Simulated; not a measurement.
# H8O3Si3: molecular dynamics

Aim: follow the molecule's vibrations and see whether its bonds hold. The start is relaxed first. Runs: 46 steps of 0.5 fs under a Nosé-Hoover thermostat at 1500 K; 50 steps of 0.5 fs under a Langevin thermostat, set from 300 K to 10 K by a schedule; 58 steps of 0.5 fs under a Langevin thermostat at 400 K. SMILES of the start: O[SiH2]O[SiH2][SiH2]O.

Method: UKS r2SCANh-D4/STO-3G.

### 1 The structure to begin with

Bond lengths: O1–Si2 1.683 Å, Si2–O3 1.638 Å, O3–Si4 1.725 Å, Si4–Si5 2.289 Å, Si5–O6 1.692 Å, O1–H7 0.991 Å, Si2–H8 1.444 Å, Si2–H9 1.443 Å, Si4–H10 1.499 Å, Si4–H11 1.490 Å, Si5–H12 1.462 Å, Si5–H13 1.424 Å, O6–H14 1.001 Å. Angles (14 of 21 angles, heavy atoms first): O1–Si2–O3 107.1°, Si2–O3–Si4 137.9°, O3–Si4–Si5 113.2°, Si4–Si5–O6 110.1°, O1–Si2–H8 107.5°, O1–Si2–H9 109.2°, O3–Si2–H8 110.9°, O3–Si2–H9 110.6°, Si2–O1–H7 112.9°, O3–Si4–H10 103.9°, O3–Si4–H11 105.7°, Si5–Si4–H10 112.0°, Si5–Si4–H11 114.2°, Si4–Si5–H12 110.8°.

As a file:

```xyz
14

O    -0.4546    1.6643    1.0949
Si   -1.7731    0.7580    0.5742
O    -1.2635   -0.7913    0.4255
Si   -0.0506   -1.6615   -0.4382
Si    1.7968   -0.3973   -0.9146
O     2.0995    0.6879    0.3476
H    -0.6339    2.1567    1.9363
H    -2.7998    0.8678    1.5836
H    -2.2279    1.2669   -0.6974
H    -0.7523   -2.1216   -1.6803
H     0.2343   -2.8750    0.3781
H     1.5716    0.4251   -2.1024
H     2.9301   -1.2329   -1.1287
H     1.3104    1.2238    0.6504
```

### 2 Relaxing the start

input.yaml reads:

```yaml
crystal:
  periodic: [false, false, false]
  atoms:
    - { symbol: O, position_ang: [-0.4546, 1.6643, 1.0949] }
    - { symbol: Si, position_ang: [-1.7731, 0.758, 0.5742] }
    - { symbol: O, position_ang: [-1.2635, -0.7913, 0.4255] }
    - { symbol: Si, position_ang: [-0.0506, -1.6615, -0.4382] }
    - { symbol: Si, position_ang: [1.7968, -0.3973, -0.9146] }
    - { symbol: O, position_ang: [2.0995, 0.6879, 0.3476] }
    - { symbol: H, position_ang: [-0.6339, 2.1567, 1.9363] }
    - { symbol: H, position_ang: [-2.7998, 0.8678, 1.5836] }
    - { symbol: H, position_ang: [-2.2279, 1.2669, -0.6974] }
    - { symbol: H, position_ang: [-0.7523, -2.1216, -1.6803] }
    - { symbol: H, position_ang: [0.2343, -2.875, 0.3781] }
    - { symbol: H, position_ang: [1.5716, 0.4251, -2.1024] }
    - { symbol: H, position_ang: [2.9301, -1.2329, -1.1287] }
    - { symbol: H, position_ang: [1.3104, 1.2238, 0.6504] }
magnetization:
  spin_polarized: true
basis:
  gaussian: { orbitals: STO-3G }
hamiltonian:
  xc: r2scanh
  dispersion: d4
relax:
  f_tol: 0.02
  max_steps: 40
```

The run is started by

```
dft run input.yaml --threads 1 --pin off --max-ram 2048MiB --backend cpu --events-out ev --progress --plain --runs-dir out
```

The log of the run, shortened:

```text
Warning: RAYON_NUM_THREADS=1 ignored (pool sized by the plan → 1); use --threads N
[...]
Functional definition: r2SCANh
[...]
684 factors; integrals over basis functions are off by at most 1.3e-5 eV
[...]
mean field -29542.06335789 eV, -1085.6508040726 hartree, gradient 5.4e-5 eV, S^2 0.000000; 0 other end points of the search recorded, 0 dependent functions left out
[...]
reference -29542.06336611 eV, -1085.6508043748 hartree; 37, 37 occupied and 13, 13 virtual orbitals, 684 factors
relax step   1: F+E_penalty+E_count = -29542.16717006 eV  Δ(F+E_penalty+E_count) = +0.000e0 eV  max|allowed force component| = 2.078e0 eV/Å  Δτ_max = 0.0000 Å  (25 SCF iters, accepted)
[...]
relax step   4: F+E_penalty+E_count = -29542.84497490 eV  Δ(F+E_penalty+E_count) = -6.394e-2 eV  max|allowed force component| = 8.712e-1 eV/Å  Δτ_max = 0.1144 Å  (27 SCF iters, accepted)
[...]
relax step   7: F+E_penalty+E_count = -29542.93578029 eV  Δ(F+E_penalty+E_count) = -4.790e-2 eV  max|allowed force component| = 1.109e-1 eV/Å  Δτ_max = 0.0980 Å  (28 SCF iters, accepted)
[...]
relax step  10: F+E_penalty+E_count = -29542.94805406 eV  Δ(F+E_penalty+E_count) = -1.757e-3 eV  max|allowed force component| = 6.352e-2 eV/Å  Δτ_max = 0.0759 Å  (27 SCF iters, accepted)
[...]
relax step  12: F+E_penalty+E_count = -29542.94877607 eV  Δ(F+E_penalty+E_count) = +1.730e-5 eV  max|allowed force component| = 3.268e-2 eV/Å  Δτ_max = 0.0046 Å  (22 SCF iters, rejected (line search))
[...]
reference -29542.84268722 eV, -1085.6794438975 hartree; 37, 37 occupied and 13, 13 virtual orbitals, 685 factors
Total energy: -29542.94886416 eV, -1085.6833458278 hartree
Atom 0 at    -0.347031     1.718163     0.974869 Å, force    -0.003756    -0.005788     0.003685 eV/Å
Atom 1 at    -1.662924     0.686794     0.522823 Å, force    -0.001110     0.008422    -0.003138 eV/Å
Atom 2 at    -1.243874    -0.917466     0.752396 Å, force     0.002094    -0.003328    -0.000146 eV/Å
Atom 3 at    -0.134738    -1.595854    -0.379112 Å, force    -0.000680    -0.003404     0.003858 eV/Å
Atom 4 at     1.678467    -0.272698    -0.825933 Å, force     0.001513     0.007189    -0.001090 eV/Å
Atom 5 at     2.002171     0.889203     0.368224 Å, force    -0.002243    -0.006476    -0.006429 eV/Å
Atom 6 at    -0.303033     1.674252     1.983979 Å, force     0.003346     0.001031    -0.004083 eV/Å
Atom 7 at    -2.793696     0.963204     1.380509 Å, force    -0.000238    -0.002160    -0.002247 eV/Å
Atom 8 at    -1.915862     1.063237    -0.852893 Å, force     0.000902     0.002573     0.001775 eV/Å
Atom 9 at    -0.877540    -1.891875    -1.592851 Å, force     0.000471    -0.001051    -0.000853 eV/Å
Atom 10 at     0.218196    -2.869325     0.210406 Å, force    -0.001268     0.000453     0.001225 eV/Å
Atom 11 at     1.440146     0.318226    -2.135221 Å, force    -0.001291    -0.001276     0.005006 eV/Å
Atom 12 at     2.857138    -1.099307    -0.956250 Å, force     0.000569     0.002254    -0.000350 eV/Å
Atom 13 at     1.069578     1.304344     0.578053 Å, force     0.001692     0.001559     0.002788 eV/Å
Dipole moment:    -0.510239     0.057646     0.153657 e Å
```

Run time: 2.7 min. Hardware: 1 thread of Arm Neoverse V1, shared host; peak memory 0.28 GiB.

Relaxation path:

| step | energy from step 1 (eV) | largest force component (eV/Å) |
| --- | --- | --- |
| 1 | 0.0000 | 2.0776 |
| 2 | -0.5035 | 0.8328 |
| 3 | -0.6139 | 0.6825 |
| 4 | -0.6778 | 0.8712 |
| 5 | -0.7207 | 1.0345 |
| 6x | -0.7154 | 0.6206 |
| 7 | -0.7686 | 0.1109 |
| 8 | -0.7767 | 0.2126 |
| 9 | -0.7791 | 0.0893 |
| 10 | -0.7809 | 0.0635 |
| 11 | -0.7816 | 0.0203 |
| 12x | -0.7816 | 0.0327 |
| 13 | -0.7817 | 0.0084 |

Step 1 is the start. 2 steps were tried and not accepted (marked x).

After: Bond lengths: O1–Si2 1.732 Å, Si2–O3 1.674 Å, O3–Si4 1.724 Å, Si4–Si5 2.289 Å, Si5–O6 1.697 Å, O1–H7 1.011 Å, Si2–H8 1.446 Å, Si2–H9 1.449 Å, Si4–H10 1.453 Å, Si4–H11 1.447 Å, Si5–H12 1.456 Å, Si5–H13 1.446 Å, O6–H14 1.042 Å. Angles (14 of 21 angles, heavy atoms first): O1–Si2–O3 110.2°, Si2–O3–Si4 116.6°, O3–Si4–Si5 114.2°, Si4–Si5–O6 114.2°, O1–Si2–H8 109.0°, O1–Si2–H9 103.0°, O3–Si2–H8 107.3°, O3–Si2–H9 115.0°, Si2–O1–H7 105.5°, O3–Si4–H10 107.4°, O3–Si4–H11 103.6°, Si5–Si4–H10 111.1°, Si5–Si4–H11 113.3°, Si4–Si5–H12 106.3°.

### 3 Run 1

46 steps of 0.5 fs under a Nosé-Hoover thermostat at 1500 K, from the relaxed start.

input.yaml reads:

```yaml
crystal:
  periodic: [false, false, false]
  atoms:
    - { symbol: O, position_ang: [-0.347031, 1.718163, 0.974869] }
    - { symbol: Si, position_ang: [-1.662924, 0.686794, 0.522823] }
    - { symbol: O, position_ang: [-1.243874, -0.917466, 0.752396] }
    - { symbol: Si, position_ang: [-0.134738, -1.595854, -0.379112] }
    - { symbol: Si, position_ang: [1.678467, -0.272698, -0.825933] }
    - { symbol: O, position_ang: [2.002171, 0.889203, 0.368224] }
    - { symbol: H, position_ang: [-0.303033, 1.674252, 1.983979] }
    - { symbol: H, position_ang: [-2.793696, 0.963204, 1.380509] }
    - { symbol: H, position_ang: [-1.915862, 1.063237, -0.852893] }
    - { symbol: H, position_ang: [-0.87754, -1.891875, -1.592851] }
    - { symbol: H, position_ang: [0.218196, -2.869325, 0.210406] }
    - { symbol: H, position_ang: [1.440146, 0.318226, -2.135221] }
    - { symbol: H, position_ang: [2.857138, -1.099307, -0.95625] }
    - { symbol: H, position_ang: [1.069578, 1.304344, 0.578053] }
magnetization:
  spin_polarized: true
basis:
  gaussian: { orbitals: STO-3G }
hamiltonian:
  xc: r2scanh
  dispersion: d4
md:
  timestep: 0.5
  n_steps: 46
  ensemble: nvt_nose_hoover
  temperature: 1500.0
  initial_velocities: maxwell_boltzmann
  seed: 672160
```

The run is started by

```
dft run input.yaml --threads 1 --pin off --max-ram 2048MiB --backend cpu --events-out ev --progress --plain --runs-dir out
```

The log of the run, shortened:

```text
Warning: RAYON_NUM_THREADS=1 ignored (pool sized by the plan → 1); use --threads N
[...]
Functional definition: r2SCANh
[...]
686 factors; integrals over basis functions are off by at most 1.1e-5 eV
[...]
mean field -29542.84273308 eV, -1085.6794455826 hartree, gradient 3.5e-5 eV, S^2 0.000000; 0 other end points of the search recorded, 0 dependent functions left out
[...]
reference -29542.84274076 eV, -1085.6794458649 hartree; 37, 37 occupied and 13, 13 virtual orbitals, 686 factors
md step     0: t =     0.00 fs  T =  1500.0 K  F+E_penalty+E_count = -29542.94891001 eV  E_kin = 2.326680 eV  conserved = -29540.62223003 eV  (25 SCF iters)
[...]
md step    11: t =     5.50 fs  T =   853.7 K  F+E_penalty+E_count = -29541.94177092 eV  E_kin = 1.324214 eV  conserved = -29540.61827124 eV  (29 SCF iters, 3 dispersion substeps)
[...]
Atom 4 at     1.555042    -0.240110    -0.837475 Å, force     1.539987     2.920450     1.339117 eV/Å
Atom 5 at     2.222721     0.849157     0.526996 Å, force    -1.586595    -0.963007    -2.270193 eV/Å
Atom 6 at     0.179452     1.582979     1.699661 Å, force    -1.051617    -0.194284    -0.807796 eV/Å
Atom 7 at    -2.836811     0.861102     1.517220 Å, force     1.451689    -0.168618    -0.471504 eV/Å
Atom 8 at    -2.276409     1.051133    -0.658751 Å, force     0.225074     0.311312    -1.095301 eV/Å
Atom 9 at    -0.555804    -2.218621    -1.694704 Å, force    -0.036988     0.826709     1.237426 eV/Å
Atom 10 at     0.386391    -2.721045     0.248746 Å, force     1.237856    -2.645356     1.756642 eV/Å
Atom 11 at     1.296555     0.619627    -1.998043 Å, force    -0.228440    -0.236079     0.428048 eV/Å
Atom 12 at     2.665179    -1.017147    -1.262002 Å, force     0.571448    -0.534639    -0.028762 eV/Å
Atom 13 at     1.694255     1.716333     0.285693 Å, force     0.299961    -0.759610     0.273937 eV/Å
Dipole moment:    -0.172120     0.044034    -0.019556 e Å
```

Wall time 9.7 min (1 thread of Arm Neoverse V1, shared host); peak memory 0.28 GiB.

### 4 Frames and traces

One step in 2; energies are changes from step 0:

| time (fs) | T (K) | potential energy change (meV/atom) | conserved energy change (meV/atom) |
| --- | --- | --- | --- |
| 0.0 | 1500 | 0.0 | 0.00 |
| 1.0 | 1414 | 9.6 | 0.14 |
| 2.0 | 1221 | 31.3 | 0.36 |
| 3.0 | 1037 | 51.8 | 0.48 |
| 4.0 | 928 | 63.9 | 0.43 |
| 5.0 | 876 | 69.5 | 0.33 |
| 6.0 | 825 | 75.1 | 0.25 |
| 7.0 | 729 | 85.8 | 0.23 |
| 8.0 | 581 | 102.3 | 0.34 |
| 9.0 | 445 | 117.6 | 0.54 |
| 10.0 | 429 | 119.5 | 0.60 |
| 11.0 | 558 | 105.0 | 0.38 |
| 12.0 | 719 | 87.0 | 0.14 |
| 13.0 | 786 | 79.6 | 0.14 |
| 14.0 | 751 | 83.8 | 0.32 |
| 15.0 | 704 | 89.3 | 0.48 |
| 16.0 | 729 | 86.6 | 0.48 |
| 17.0 | 826 | 75.8 | 0.34 |
| 18.0 | 924 | 65.0 | 0.20 |
| 19.0 | 945 | 62.8 | 0.15 |
| 20.0 | 862 | 72.3 | 0.22 |
| 21.0 | 716 | 88.8 | 0.38 |
| 22.0 | 601 | 101.8 | 0.53 |
| 23.0 | 591 | 102.9 | 0.46 |

time (fs), T (K) and a bar:
```
      0.0       1500 ##############################
      1.0       1414 ############################
      2.0       1221 ######################
      3.0       1037 #################
      4.0        928 ##############
      5.0        876 #############
      6.0        825 ###########
      7.0        729 ########
      8.0        581 ####
      9.0        445 
     10.0        429 
     11.0        558 ####
     12.0        719 ########
     13.0        786 ##########
     14.0        751 #########
     15.0        704 ########
     16.0        729 ########
     17.0        826 ###########
     18.0        924 ##############
     19.0        945 ##############
     20.0        862 ############
     21.0        716 ########
     22.0        601 #####
     23.0        591 #####
```

### 5 Frames from the trajectory

Positions (Å) and forces (eV/Å):

```xyz
14
time_fs=3.5 T=973 dE=0.8248
O    -0.384    1.753    0.940    2.006   -0.427    1.781
Si   -1.657    0.690    0.541    0.795   -0.217   -2.505
O    -1.288   -0.919    0.755    1.156   -0.991   -0.549
Si   -0.108   -1.606   -0.401    0.245   -1.238    3.799
Si    1.661   -0.246   -0.797    0.061   -2.423   -1.723
O     2.026    0.836    0.342    1.202    1.780    2.290
H    -0.125    1.449    1.909   -0.697    0.722   -1.128
H    -2.676    0.993    1.426   -1.617    0.277    0.938
H    -1.870    1.051   -0.892   -0.182   -0.135    1.007
H    -0.902   -1.899   -1.507   -0.683   -0.524   -1.487
H     0.365   -2.953    0.288   -0.975    2.236   -1.240
H     1.365    0.373   -2.058    0.103    0.164   -0.577
H     2.830   -1.148   -0.927   -0.589    0.722   -0.074
H     1.201    1.361    0.625   -0.825    0.054   -0.531
14
time_fs=6.5 T=784 dE=1.1144
O    -0.405    1.780    0.919    2.530   -0.628    1.241
Si   -1.650    0.691    0.549   -1.272    0.069   -0.414
O    -1.320   -0.925    0.754    1.785   -1.333   -0.758
Si   -0.085   -1.618   -0.409   -2.410    0.189    1.841
Si    1.646   -0.230   -0.778   -1.237   -2.859   -3.923
O     2.054    0.800    0.332    0.426    4.126    4.396
H    -0.029    1.316    1.764   -0.585    0.941   -0.029
H    -2.696    1.037    1.530    0.100   -0.339   -0.727
H    -1.848    1.030   -0.847   -0.555    0.116    0.037
H    -0.969   -1.946   -1.545    0.734   -0.086    0.203
H     0.411   -2.844    0.255   -0.552    0.520   -0.430
H     1.311    0.431   -2.036    0.302   -0.139   -0.091
H     2.762   -1.133   -0.909    0.228    0.174   -0.291
H     1.247    1.409    0.617    0.505   -0.750   -1.057
14
time_fs=10.0 T=429 dE=1.6724
O    -0.413    1.808    0.902    1.681   -0.437   -0.097
Si   -1.647    0.694    0.557   -1.966    0.183    0.938
O    -1.345   -0.941    0.749    2.109   -1.238   -0.926
Si   -0.069   -1.629   -0.412   -5.034    3.585   -0.481
Si    1.623   -0.222   -0.771   -1.482   -2.088   -4.367
O     2.090    0.785    0.349    1.611    2.675    3.557
H     0.036    1.250    1.609    0.343    0.404    1.354
H    -2.715    1.053    1.578    0.749   -0.602   -1.315
H    -1.883    1.020   -0.798   -0.765    0.281   -0.897
H    -0.970   -2.010   -1.571    1.298    0.204    0.854
H     0.427   -2.708    0.196    0.987   -3.147    1.611
H     1.280    0.484   -2.019    0.366   -0.284    0.255
H     2.713   -1.103   -0.921    0.893   -0.440   -0.470
H     1.329    1.411    0.512   -0.789    0.903   -0.017
14
time_fs=13.0 T=786 dE=1.1147
O    -0.409    1.829    0.888    2.085   -1.417    0.814
Si   -1.651    0.696    0.566   -0.702   -0.269   -1.484
O    -1.354   -0.963    0.738    1.986   -0.700   -1.034
Si   -0.070   -1.630   -0.415   -2.391    0.318    2.910
Si    1.599   -0.223   -0.779    0.789   -1.841   -2.659
O     2.128    0.789    0.384   -0.228    2.227    1.986
H     0.105    1.244    1.579   -0.455    1.175    0.105
H    -2.675    1.015    1.511   -0.601   -0.111    0.166
H    -1.980    1.034   -0.822   -0.268   -0.038    0.389
H    -0.862   -2.050   -1.529    0.070   -0.192   -0.620
H     0.499   -2.810    0.255   -0.520    0.365   -0.257
H     1.286    0.506   -1.988    0.105    0.052   -0.245
H     2.740   -1.107   -0.972   -0.187    0.219   -0.301
H     1.354    1.468    0.407    0.315    0.212    0.231
14
time_fs=16.5 T=772 dE=1.1459
O    -0.392    1.845    0.876    0.514   -0.909   -0.333
Si   -1.657    0.698    0.571    0.372   -0.513   -2.397
O    -1.351   -0.992    0.719    1.483    0.132   -1.008
Si   -0.080   -1.629   -0.406   -0.787   -1.577    4.002
Si    1.575   -0.230   -0.798    2.608   -0.462   -0.550
O     2.171    0.808    0.438   -1.976    1.303   -0.410
H     0.150    1.346    1.572    0.008    0.202    0.665
H    -2.697    0.961    1.456   -1.166    0.161    1.115
H    -2.117    1.046   -0.809    0.383   -0.191    0.943
H    -0.730   -2.121   -1.550   -0.523   -0.273   -1.144
H     0.533   -2.899    0.302   -1.180    2.112   -1.053
H     1.302    0.538   -1.977   -0.129    0.226   -0.406
H     2.752   -1.090   -1.062   -0.740    0.420   -0.065
H     1.421    1.551    0.315    1.133   -0.629    0.638
14
time_fs=19.5 T=916 dE=0.9264
O    -0.373    1.852    0.864   -0.341   -0.881   -0.705
Si   -1.662    0.698    0.568   -0.684   -0.514    0.857
O    -1.340   -1.016    0.696    0.720    0.955   -0.678
Si   -0.092   -1.633   -0.387   -1.795   -0.792    0.156
Si    1.562   -0.238   -0.817    2.121    1.788    0.408
O     2.197    0.832    0.484   -0.631   -1.846   -1.395
H     0.180    1.464    1.618   -0.203   -0.213    0.431
H    -2.807    0.925    1.496    0.992   -0.231   -0.308
H    -2.207    1.042   -0.723    0.345    0.116   -0.301
H    -0.657   -2.199   -1.657    0.225    0.715    0.906
H     0.463   -2.805    0.258   -0.114    0.110    0.196
H     1.307    0.583   -2.000   -0.136   -0.153    0.289
H     2.704   -1.042   -1.149    0.152   -0.293   -0.105
H     1.565    1.585    0.287   -0.651    1.239    0.248
14
time_fs=23.0 T=591 dE=1.4410
O    -0.353    1.855    0.847   -0.270   -1.169    0.097
Si   -1.669    0.696    0.568   -0.241   -0.929    2.271
O    -1.322   -1.038    0.666   -0.580    2.043    0.061
Si   -0.113   -1.639   -0.364   -1.332    1.497   -2.791
Si    1.555   -0.240   -0.838    1.540    2.921    1.339
O     2.223    0.849    0.527   -1.587   -0.963   -2.270
H     0.179    1.583    1.700   -1.052   -0.194   -0.808
H    -2.837    0.861    1.517    1.452   -0.169   -0.471
H    -2.276    1.051   -0.659    0.225    0.311   -1.095
H    -0.556   -2.219   -1.695   -0.037    0.827    1.237
H     0.386   -2.721    0.249    1.238   -2.645    1.757
H     1.297    0.620   -1.998   -0.228   -0.236    0.428
H     2.665   -1.017   -1.262    0.571   -0.535   -0.029
H     1.694    1.716    0.286    0.300   -0.760    0.274
```

Reading of run 1. Against a set 1500 K the second half averages 763 K with a spread of 107 K; 83 meV/atom has gone into potential energy, and a thermostat that acts over some 100 fs has not made it up in 23 fs. The conserved energy strays from its start by at most 0.61 meV/atom, 0.7 % of the mean kinetic energy, which is good for a step of 0.5 fs. No bond forms or breaks.

### 6 Run 2

50 steps of 0.5 fs under a Langevin thermostat, set from 300 K to 10 K by a schedule, from the relaxed start.

Edit input.yaml of step 3 so:

```diff
@@ -26,6 +26,10 @@
   timestep: 0.5
-  n_steps: 46
-  ensemble: nvt_nose_hoover
-  temperature: 1500.0
+  n_steps: 50
+  ensemble: nvt_langevin
+  temperature: 300.0
   initial_velocities: maxwell_boltzmann
-  seed: 672160
+  seed: 504734
+  friction: 0.005
+  temperature_schedule:
+    - { n_steps: 12, end_temperature: 300.0 }
+    - { n_steps: 37, end_temperature: 10.0 }
```

The run is started by

```
dft run input.yaml --threads 1 --pin off --max-ram 2048MiB --backend cpu --events-out ev --progress --plain --runs-dir out
```

The log of the run, shortened:

```text
Warning: RAYON_NUM_THREADS=1 ignored (pool sized by the plan → 1); use --threads N
[...]
Functional definition: r2SCANh
[...]
686 factors; integrals over basis functions are off by at most 1.1e-5 eV
[...]
mean field -29542.84273308 eV, -1085.6794455826 hartree, gradient 3.5e-5 eV, S^2 0.000000; 0 other end points of the search recorded, 0 dependent functions left out
[...]
reference -29542.84274076 eV, -1085.6794458649 hartree; 37, 37 occupied and 13, 13 virtual orbitals, 686 factors
md step     0: t =     0.00 fs  T =   278.6 K (target 300.0 K)  F+E_penalty+E_count = -29542.94891001 eV  E_kin = 0.504114 eV  (25 SCF iters)
[...]
md step    12: t =     6.00 fs  T =   190.5 K (target 300.0 K)  F+E_penalty+E_count = -29542.73457104 eV  E_kin = 0.344812 eV  (29 SCF iters)
[...]
md step    24: t =    12.00 fs  T =   201.3 K (target 209.9 K)  F+E_penalty+E_count = -29542.70131484 eV  E_kin = 0.364238 eV  (24 SCF iters)
[...]
Atom 4 at     1.806658    -0.279952    -0.772830 Å, force    -0.557323    -0.256934     0.076831 eV/Å
Atom 5 at     2.001509     0.949734     0.400488 Å, force     0.261117    -0.042618    -0.409578 eV/Å
Atom 6 at    -0.253483     1.611998     1.893748 Å, force    -0.084049    -0.241397     1.015762 eV/Å
Atom 7 at    -2.882013     0.856701     1.397056 Å, force    -0.114146    -0.012491     0.332626 eV/Å
Atom 8 at    -2.138596     1.049413    -0.805941 Å, force     0.173963    -0.035841    -0.169189 eV/Å
Atom 9 at    -0.938627    -1.873480    -1.553751 Å, force     0.250830     0.006425    -0.382605 eV/Å
Atom 10 at     0.275600    -2.818813     0.187668 Å, force     0.007277    -0.093930    -0.078097 eV/Å
Atom 11 at     1.806005     0.153547    -2.159887 Å, force    -0.154490     0.283539     0.039647 eV/Å
Atom 12 at     2.961540    -1.147909    -0.711861 Å, force    -0.019104     0.033744     0.266343 eV/Å
Atom 13 at     1.095366     1.447452     0.435553 Å, force    -0.420697    -0.328957     0.104982 eV/Å
Dipole moment:    -0.411039     0.097543     0.066294 e Å
```

Run time: 11 min. Hardware: 1 thread of Arm Neoverse V1, shared host; peak memory 0.28 GiB.

### 7 The trajectory

One step in 4; energies are changes from step 0:

| time (fs) | T (K) | potential energy change (meV/atom) |
| --- | --- | --- |
| 0.0 | 279 | 0.0 |
| 2.0 | 218 | 11.5 |
| 4.0 | 177 | 16.0 |
| 6.0 | 191 | 15.3 |
| 8.0 | 171 | 20.8 |
| 10.0 | 131 | 26.7 |
| 12.0 | 201 | 17.7 |
| 14.0 | 189 | 17.0 |
| 16.0 | 150 | 21.9 |
| 18.0 | 201 | 13.8 |
| 20.0 | 202 | 13.8 |
| 22.0 | 144 | 20.1 |
| 24.0 | 173 | 16.1 |
| 25.0 | 190 | 13.3 |

time (fs), T (K) and a bar:
```
      0.0        279 ##############################
      1.0        278 ##############################
      2.0        218 ##################
      3.5        167 #######
      4.5        185 ###########
      5.5        193 #############
      6.5        176 #########
      7.5        175 #########
      8.5        160 ######
     10.0        131 
     11.0        156 #####
     12.0        201 ##############
     13.0        216 #################
     14.0        189 ############
     15.0        157 #####
     16.5        159 ######
     17.5        187 ###########
     18.5        213 #################
     19.5        212 ################
     20.5        186 ###########
     21.5        154 #####
     23.0        147 ###
     24.0        173 #########
     25.0        190 ############
```

(Part 1 of 2 ends here.)
